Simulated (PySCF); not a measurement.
# C4H14BN2Si2 radical: open-shell or spin-flip excitations

Aim: compute the open-shell or spin-flip excitations of C4H14BN2Si2 radical (`[SiH2]N[SiH2]N1CCBCC1`).

Computed with PySCF 2.14.0 and routines of our own; the level stands in each step. Atoms count from 0.

## Step 1: The system as given

23 atoms, charge 0, multiplicity 2; geometry from: GFN2-xTB.

## Step 2: Open-shell or spin-flip excitations: unrestricted TDA M06-2X/def2-SVP

Job settings and geometry (Å):

```
{"job": {"kind": "uabs", "xc": "M06-2X", "basis": "def2-SVP", "nstates": 10, "tda": true}, "charge": 0, "multiplicity": 2}
Si     3.900881    -0.127282     1.241926
N      2.448902     0.511580     0.560228
Si     1.311044    -0.319993    -0.442259
N     -0.040776     0.728658    -0.575820
C     -0.640186     1.300809     0.606795
C     -1.582129     0.317548     1.319331
B     -2.459223    -0.539663     0.336766
C     -1.997103    -0.665689    -1.161712
C     -1.026781     0.445760    -1.587933
H      3.670168    -1.509614     1.636107
H      5.051724     0.030798     0.353466
H      2.417549     1.515638     0.481685
H      1.783696    -0.516777    -1.818561
H      1.121964    -1.627755     0.206013
H     -1.207124     2.191763     0.306206
H      0.159308     1.618199     1.278868
H     -0.961416    -0.398366     1.870442
H     -2.163559     0.848143     2.076669
H     -3.399345    -1.123813     0.724871
H     -2.824751    -0.725030    -1.872210
H     -1.466915    -1.621846    -1.241246
H     -0.506284     0.170564    -2.507270
H     -1.594396     1.364816    -1.782284
```

Method: unrestricted TDA M06-2X/def2-SVP, vertical, gas phase, core orbitals frozen in the response.

Command:

```sh
OMP_NUM_THREADS=1 python excited_run.py task.json out
```

This one command runs all jobs of the session in turn.

Standard output:

```text
coarse grid: 83576 points
cycle   1  E = -873.5529525688  dE =  1.329e+00  |g| = 3.298e-01  |ddm| = 3.365e+00
cycle   2  E = -873.5729304170  dE = -1.998e-02  |g| = 3.021e-01  |ddm| = 6.514e-01
cycle   3  E = -873.6135714175  dE = -4.064e-02  |g| = 5.803e-02  |ddm| = 3.209e-01
cycle   4  E = -873.6151383424  dE = -1.567e-03  |g| = 2.056e-02  |ddm| = 7.839e-02
cycle   5  E = -873.6153813669  dE = -2.430e-04  |g| = 4.844e-03  |ddm| = 2.585e-02
cycle   6  E = -873.6154002408  dE = -1.887e-05  |g| = 1.426e-03  |ddm| = 8.472e-03
cycle   7  E = -873.6154028807  dE = -2.640e-06  |g| = 8.393e-04  |ddm| = 3.762e-03
final grid: 177088 points
cycle   8  E = -873.6148338547  dE = -8.115e-06  |g| = 1.616e-03  |ddm| = 1.019e-02
cycle   9  E = -873.6148340052  dE = -1.505e-07  |g| = 1.681e-03  |ddm| = 3.890e-03
cycle  10  E = -873.6148353953  dE = -1.390e-06  |g| = 1.679e-04  |ddm| = 1.986e-03
cycle  11  E = -873.6148354133  dE = -1.803e-08  |g| = 1.090e-04  |ddm| = 3.362e-04
cycle  12  E = -873.6148354215  dE = -8.192e-09  |g| = 2.151e-05  |ddm| = 1.858e-04
cycle  13  E = -873.6148354222  dE = -6.635e-10  |g| = 8.058e-06  |ddm| = 6.797e-05
converged SCF energy = -873.6148354222

Static polarisability (au): isotropic 109.911, principal 96.124 103.974 129.635

<S^2> of the reference = 0.7524 (exact 0.7500)

Excitations
state   eV       nm        f      <S^2>   main configurations
  1   4.5760    270.9   0.01456   0.803   H-1b->Lb 0.70, Hb->Lb 0.17
  2   4.6005    269.5   0.02105   0.838   Ha->L+1a 0.62, Hb->Lb 0.23
  3   4.6343    267.5   0.00176   2.633   H-1a->La 0.43, Hb->L+1b 0.39
  4   4.6761    265.1   0.00902   0.853   Hb->Lb 0.57, H-1b->Lb 0.20, Ha->L+1a 0.15
  5   4.7719    259.8   0.00995   0.758   Hb->L+1b 0.50, H-1a->La 0.40
  6   5.2129    237.8   0.00025   1.032   Ha->La 0.84
  7   5.2754    235.0   0.00004   2.538   H-2b->L+1b 0.42, H-3a->La 0.40, Ha->La 0.10
  8   5.6751    218.5   0.00036   0.753   H-3a->La 0.46, H-2b->L+1b 0.46
  9   5.9249    209.3   0.00228   2.266   H-4a->La 0.24, H-3b->L+1b 0.24, Ha->L+3a 0.08
 10   5.9318    209.0   0.00686   1.319   Ha->L+3a 0.24, Ha->L+2a 0.18, H-3b->L+1b 0.09, H-4a->La 0.08
```

Wall time 4.3 min (1 thread of Arm Neoverse N1, shared host); peak memory 0.96 GiB.

In short:

| quantity | value |
| --- | --- |
| ⟨S²⟩ | 0.752 |

Löwdin spin populations:

Si0 0.89; N1 0.05; Si2 0.01; N3 0.00; C4 0.00; C5 0.00; B6 0.00; C7 0.00; C8 0.00; H9 0.01; H10 0.03; H11 0.00; H12 0.00; H13 0.00; H14 0.00; H15 0.00; H16 0.00; H17 0.00; H18 0.00; H19 0.00; H20 0.00; H21 0.00; H22 0.00

## Step 3: Open-shell or spin-flip excitations (C₄H₁₄BN₂Si₂ (+2) (doublet)): B97-D/def2-SVP

The job, as its differences from that of step 2:

```diff
@@ -1,2 +1,2 @@
-{"job": {"kind": "uabs", "xc": "M06-2X", "basis": "def2-SVP", "nstates": 10, "tda": true}, "charge": 0, "multiplicity": 2}
+{"job": {"kind": "uabs", "xc": "B97-D", "basis": "def2-SVP", "nstates": 4, "tda": true, "spin_flip": true, "scf": {"max_cycle": 95}}, "charge": 2, "multiplicity": 2}
 Si     3.900881    -0.127282     1.241926
```

With the program's defaults for keys left out, this is: B97-D/def2-SVP.

Standard output:

```text
NotImplementedError: spin flip needs a reference with two or more unpaired electrons
```

Run time: 1.9 min. Hardware: 1 thread of Arm Neoverse N1, shared host; peak memory 0.62 GiB.

Why it failed: The input was refused with the message shown. The remedy is to check the setting that the message names.

## Step 4: What came out

| quantity | value |
| --- | --- |
| lowest and brightest state of pure spin (step 2, unrestricted TDA M06-2X/def2-SVP) | 4.58 eV; 4.60 eV, f = 0.021 |
| runs | 1 failed, 0 ended on unsound input |

In words: States whose ⟨S²⟩ lies well above the reference's are mixtures of spin states, an artefact of the unrestricted response, and are left out of the summary.
